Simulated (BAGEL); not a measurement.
# A workflow on C3H11AlO (SMILES C[Al-](C)(C)[OH2+])

We compute a single-point energy (HF/cc-pVDZ), then a single-point energy (NEVPT2(2,2)/cc-pVDZ) of C3H11AlO. 

The results are computed with BAGEL 1.2.2.

1 further run of the same task is left out (set aside as unsound or not needed).

**1. Starting point**

C3H11AlO: 16 atoms, total charge 0, spin state singlet. As SMILES, `C[Al-](C)(C)[OH2+]`. One bond was lengthened or shortened from a relaxed shape.

Bond lengths: C1–Al2 1.979 Å, Al2–C3 1.979 Å, Al2–C4 1.966 Å, Al2–O5 2.056 Å, C1–H6 1.097 Å, C1–H7 1.096 Å, C1–H8 1.097 Å, C3–H9 1.097 Å, C3–H10 1.097 Å, C3–H11 1.096 Å, C4–H12 1.095 Å, C4–H13 1.260 Å, C4–H14 1.095 Å, O5–H15 0.964 Å, O5–H16 0.964 Å. Some angles: C1–Al2–C3 117.8°, C1–Al2–C4 117.9°, C1–Al2–O5 96.3°, C3–Al2–C4 118.0°, C3–Al2–O5 96.3°, C4–Al2–O5 102.6°, Al2–C1–H6 113.5°, Al2–C1–H7 110.5°, Al2–C1–H8 113.0°, Al2–C3–H9 113.0°.

**2. A single-point energy at HF/cc-pVDZ (density fitting with svp-jkfit) (run 1)**

File input.json:

```json
{ "bagel" : [

{
  "title" : "molecule",
  "basis" : "cc-pvdz.json",
  "df_basis" : "svp-jkfit",
  "angstrom" : true,
  "geometry" : [
    { "atom" : "C", "xyz" : [   -0.737680,    0.810164,   -1.615267 ] },
    { "atom" : "Al", "xyz" : [   -0.014120,   -0.053476,    0.011863 ] },
    { "atom" : "C", "xyz" : [    1.599230,    0.741424,    0.837923 ] },
    { "atom" : "C", "xyz" : [   -0.310450,   -1.984086,    0.239973 ] },
    { "atom" : "O", "xyz" : [   -1.367940,    0.765684,    1.325033 ] },
    { "atom" : "H", "xyz" : [   -0.685450,    1.905134,   -1.589307 ] },
    { "atom" : "H", "xyz" : [   -0.168750,    0.501694,   -2.499817 ] },
    { "atom" : "H", "xyz" : [   -1.778910,    0.532654,   -1.820277 ] },
    { "atom" : "H", "xyz" : [    1.743850,    0.430954,    1.880003 ] },
    { "atom" : "H", "xyz" : [    1.607600,    1.837664,    0.814473 ] },
    { "atom" : "H", "xyz" : [    2.501830,    0.421144,    0.305043 ] },
    { "atom" : "H", "xyz" : [   -0.116300,   -2.318166,    1.264633 ] },
    { "atom" : "H", "xyz" : [    0.454110,   -2.651670,   -0.507280 ] },
    { "atom" : "H", "xyz" : [   -1.333410,   -2.282316,   -0.012737 ] },
    { "atom" : "H", "xyz" : [   -0.908540,    1.308964,    1.975023 ] },
    { "atom" : "H", "xyz" : [   -1.980570,    1.340034,    0.852343 ] }
  ]
},
{ "title" : "hf" },
{ "title" : "print", "file" : "orbitals.molden", "orbitals" : true }

]}
```

The basis set cc-pVDZ is read from a file made from the Basis Set Exchange's data (not shown).

Command:

```
BAGEL_NUM_THREADS=1 BAGEL input.json > input.out
```

What it wrote:

```text
* using 1 threads per process

  ===============================================================
  ===============================================================

  *** Geometry ***

  { "atom" : "C", "xyz" : [     -1.394013,      1.530988,     -3.052412 ] },
  { "atom" : "Al", "xyz" : [     -0.026683,     -0.101055,      0.022418 ] },
  { "atom" : "C", "xyz" : [      3.022107,      1.401088,      1.583445 ] },
  { "atom" : "C", "xyz" : [     -0.586665,     -3.749379,      0.453483 ] },
  { "atom" : "O", "xyz" : [     -2.585032,      1.446933,      2.503949 ] },
  { "atom" : "H", "xyz" : [     -1.295313,      3.600181,     -3.003355 ] },
  { "atom" : "H", "xyz" : [     -0.318891,      0.948064,     -4.723969 ] },
  { "atom" : "H", "xyz" : [     -3.361653,      1.006570,     -3.439825 ] },
  { "atom" : "H", "xyz" : [      3.295399,      0.814385,      3.552691 ] },
  { "atom" : "H", "xyz" : [      3.037924,      3.472682,      1.539131 ] },
  { "atom" : "H", "xyz" : [      4.727774,      0.795847,      0.576448 ] },
  { "atom" : "H", "xyz" : [     -0.219775,     -4.380699,      2.389810 ] },
  { "atom" : "H", "xyz" : [      0.858144,     -5.010930,     -0.958620 ] },
  { "atom" : "H", "xyz" : [     -2.519780,     -4.312952,     -0.024069 ] },
  { "atom" : "H", "xyz" : [     -1.716892,      2.473583,      3.732253 ] },
  { "atom" : "H", "xyz" : [     -3.742735,      2.532297,      1.610695 ] },

  Number of auxiliary basis functions:      628

  Since a DF basis is specified, we compute 2- and 3-index integrals:
    o Being stored without compression. Storage requirement is 0.084 GB

  Number of basis functions:      129
  Number of electrons      :       50

    * METHOD: MOLECULE                             0.57

  *** RHF ***

  === Nuclear Repulsion ===
   235.3711728764

      * DIIS with orbital gradients will be used.

  === RHF iteration (cc-pvdz.json) ===
      0       -436.46364230          0.01494072           0.17
      1       -436.74229157          0.00746928           0.17
      2       -436.81361961          0.00127715           0.17
      3       -436.81626502          0.00043811           0.17
      4       -436.81654692          0.00007842           0.17
      5       -436.81655784          0.00001298           0.17
      6       -436.81655826          0.00000358           0.17
      7       -436.81655829          0.00000111           0.17
      8       -436.81655830          0.00000032           0.17
      9       -436.81655830          0.00000011           0.17
     10       -436.81655830          0.00000003           0.17
     11       -436.81655830          0.00000001           0.17
     12       -436.81655830          0.00000000           0.17
    * SCF iteration converged.

    * Permanent dipole moment:
           (    0.886599,    -1.182084,    -0.877814) a.u.

    * METHOD: HF                                   2.60

    * METHOD: PRINT                                0.04

  ===============================================================
```

It took 3.6 s on 1 thread of Arm Neoverse V1, shared host; peak memory 0.25 GiB.

**3. The energy at NEVPT2(2,2)/cc-pVDZ (density fitting with svp-jkfit) (run 2)**

File input.json:

```json
{ "bagel" : [

{
  "title" : "molecule",
  "basis" : "cc-pvdz.json",
  "df_basis" : "svp-jkfit",
  "angstrom" : "true",
  "geometry" : [
    { "atom" : "C", "xyz" : [      -0.737680,       0.810164,      -1.615267 ] },
    { "atom" : "Al", "xyz" : [      -0.014120,      -0.053476,       0.011863 ] },
    { "atom" : "C", "xyz" : [       1.599230,       0.741424,       0.837923 ] },
    { "atom" : "C", "xyz" : [      -0.310450,      -1.984086,       0.239973 ] },
    { "atom" : "O", "xyz" : [      -1.367940,       0.765684,       1.325033 ] },
    { "atom" : "H", "xyz" : [      -0.685450,       1.905134,      -1.589307 ] },
    { "atom" : "H", "xyz" : [      -0.168750,       0.501694,      -2.499817 ] },
    { "atom" : "H", "xyz" : [      -1.778910,       0.532654,      -1.820277 ] },
    { "atom" : "H", "xyz" : [       1.743850,       0.430954,       1.880003 ] },
    { "atom" : "H", "xyz" : [       1.607600,       1.837664,       0.814473 ] },
    { "atom" : "H", "xyz" : [       2.501830,       0.421144,       0.305043 ] },
    { "atom" : "H", "xyz" : [      -0.116300,      -2.318166,       1.264633 ] },
    { "atom" : "H", "xyz" : [       0.454110,      -2.651670,      -0.507280 ] },
    { "atom" : "H", "xyz" : [      -1.333410,      -2.282316,      -0.012737 ] },
    { "atom" : "H", "xyz" : [      -0.908540,       1.308964,       1.975023 ] },
    { "atom" : "H", "xyz" : [      -1.980570,       1.340034,       0.852343 ] }
  ]
},

{
  "title" : "hf"
},

{
  "title" : "nevpt2",
  "nstate" : 1,
  "nact" : 2,
  "nclosed" : 24,
  "active" : [23, 32],
  "maxiter" : 200,
  "natocc" : "true",
  "ncore" : 9
},

{
  "title" : "print",
  "file" : "orbitals.molden",
  "orbitals" : "true"
}

]}
```

The basis set cc-pVDZ is read from a file made from the Basis Set Exchange's data (not shown).

Command:

```
BAGEL_NUM_THREADS=1 BAGEL input.json > input.out
```

What it wrote:

```text
* using 1 threads per process

  ===============================================================
  ===============================================================

  *** Geometry ***

  { "atom" : "C", "xyz" : [     -1.394013,      1.530988,     -3.052412 ] },
  { "atom" : "Al", "xyz" : [     -0.026683,     -0.101055,      0.022418 ] },
  { "atom" : "C", "xyz" : [      3.022107,      1.401088,      1.583445 ] },
  { "atom" : "C", "xyz" : [     -0.586665,     -3.749379,      0.453483 ] },
  { "atom" : "O", "xyz" : [     -2.585032,      1.446933,      2.503949 ] },
  { "atom" : "H", "xyz" : [     -1.295313,      3.600181,     -3.003355 ] },
  { "atom" : "H", "xyz" : [     -0.318891,      0.948064,     -4.723969 ] },
  { "atom" : "H", "xyz" : [     -3.361653,      1.006570,     -3.439825 ] },
  { "atom" : "H", "xyz" : [      3.295399,      0.814385,      3.552691 ] },
  { "atom" : "H", "xyz" : [      3.037924,      3.472682,      1.539131 ] },
  { "atom" : "H", "xyz" : [      4.727774,      0.795847,      0.576448 ] },
  { "atom" : "H", "xyz" : [     -0.219775,     -4.380699,      2.389810 ] },
  { "atom" : "H", "xyz" : [      0.858144,     -5.010930,     -0.958620 ] },
  { "atom" : "H", "xyz" : [     -2.519780,     -4.312952,     -0.024069 ] },
  { "atom" : "H", "xyz" : [     -1.716892,      2.473583,      3.732253 ] },
  { "atom" : "H", "xyz" : [     -3.742735,      2.532297,      1.610695 ] },

  Number of auxiliary basis functions:      628

  Since a DF basis is specified, we compute 2- and 3-index integrals:
    o Being stored without compression. Storage requirement is 0.084 GB

  Number of basis functions:      129
  Number of electrons      :       50

    * METHOD: MOLECULE                             0.57

  *** RHF ***

  === Nuclear Repulsion ===
   235.3711728764

      * DIIS with orbital gradients will be used.

  === RHF iteration (cc-pvdz.json) ===
      0       -436.46364230          0.01494072           0.17
      1       -436.74229157          0.00746928           0.17
      2       -436.81361961          0.00127715           0.17
      3       -436.81626502          0.00043811           0.17
      4       -436.81654692          0.00007842           0.17
      5       -436.81655784          0.00001298           0.17
      6       -436.81655826          0.00000358           0.17
      7       -436.81655829          0.00000111           0.17
      8       -436.81655830          0.00000032           0.17
      9       -436.81655830          0.00000011           0.17
     10       -436.81655830          0.00000003           0.17
     11       -436.81655830          0.00000001           0.17
     12       -436.81655830          0.00000000           0.17
    * SCF iteration converged.

    * Permanent dipole moment:
           (    0.886599,    -1.182084,    -0.877814) a.u.

    * METHOD: HF                                   2.63

    * freezing 9 orbitals
  ---------------------------
      CASSCF calculation
  ---------------------------

    ==== Active orbitals : =====
         Orbital 23
         Orbital 32
    ============================

    * nstate   :      1
    * nclosed  :     24
    * nact     :      2
    * nvirt    :    103
  === CASSCF iteration (cc-pvdz.json) ===

    * Using the second-order algorithm

      0  0      -436.81672738     3.13e-05      0.04

      1  0      -436.81992695     3.46e-04      0.64

      2  0      -436.83481692     6.03e-04      0.79

      3  0      -436.83592677     9.06e-05      0.95

      4  0      -436.83594654     1.62e-05      0.94

      5  0      -436.83594695     2.98e-06      0.96

      6  0      -436.83594696     6.37e-07      0.95

      7  0      -436.83594696     1.54e-07      1.02

      8  0      -436.83594696     3.90e-08      0.91

      9  0      -436.83594696     1.01e-08      0.85

     10  0      -436.83594696     2.62e-09      0.71

    * Second-order optimization converged. *

     guess   0:   closed 1.                   open ..

  === FCI iteration ===

      0  0      -436.81620583     8.07e-02      0.00
      1  0      -436.83594651     3.02e-04      0.00
      2  0 *    -436.83594696     1.11e-16      0.00

     * ci vector, state   0, <S^2> = 0.0000
       2.     0.9926009559
       .2    -0.1214221654

  === DF-NEVPT2 calculation ===

    * 3-index integral transformation done
    * assembly done

      NEVPT2 correlation energy:   -0.7022875777      0.69

          (+0)     -0.6473553285
          (+0)'    -0.0159259012
          (+1)     -0.0043841181
          (+1)'    -0.0000000000
          (+2)     -0.0003027120
          (-1)     -0.0258648040
          (-1)'     0.0000000000
          (-2)     -0.0084547140

      NEVPT2 total energy:       -437.5382345367

    * METHOD: NEVPT2                              10.19

    * METHOD: PRINT                                0.04

  ===============================================================
```

Run time: 14 s. Hardware: 1 thread of Arm Neoverse V1, shared host; peak memory 0.25 GiB.

**4. Results**

| quantity | value |
| --- | --- |
| run 1, HF/cc-pVDZ: total energy | -436.81656 Eh |
| run 1, HF/cc-pVDZ: dipole moment | 4.37 D |
| run 1, HF/cc-pVDZ: HOMO energy | -9.93 eV |
| run 1, HF/cc-pVDZ: LUMO energy | 3.41 eV |
| run 1, HF/cc-pVDZ: HOMO–LUMO gap | 13.34 eV |
| run 2, NEVPT2(2,2)/cc-pVDZ: total energy | -437.53823 Eh |
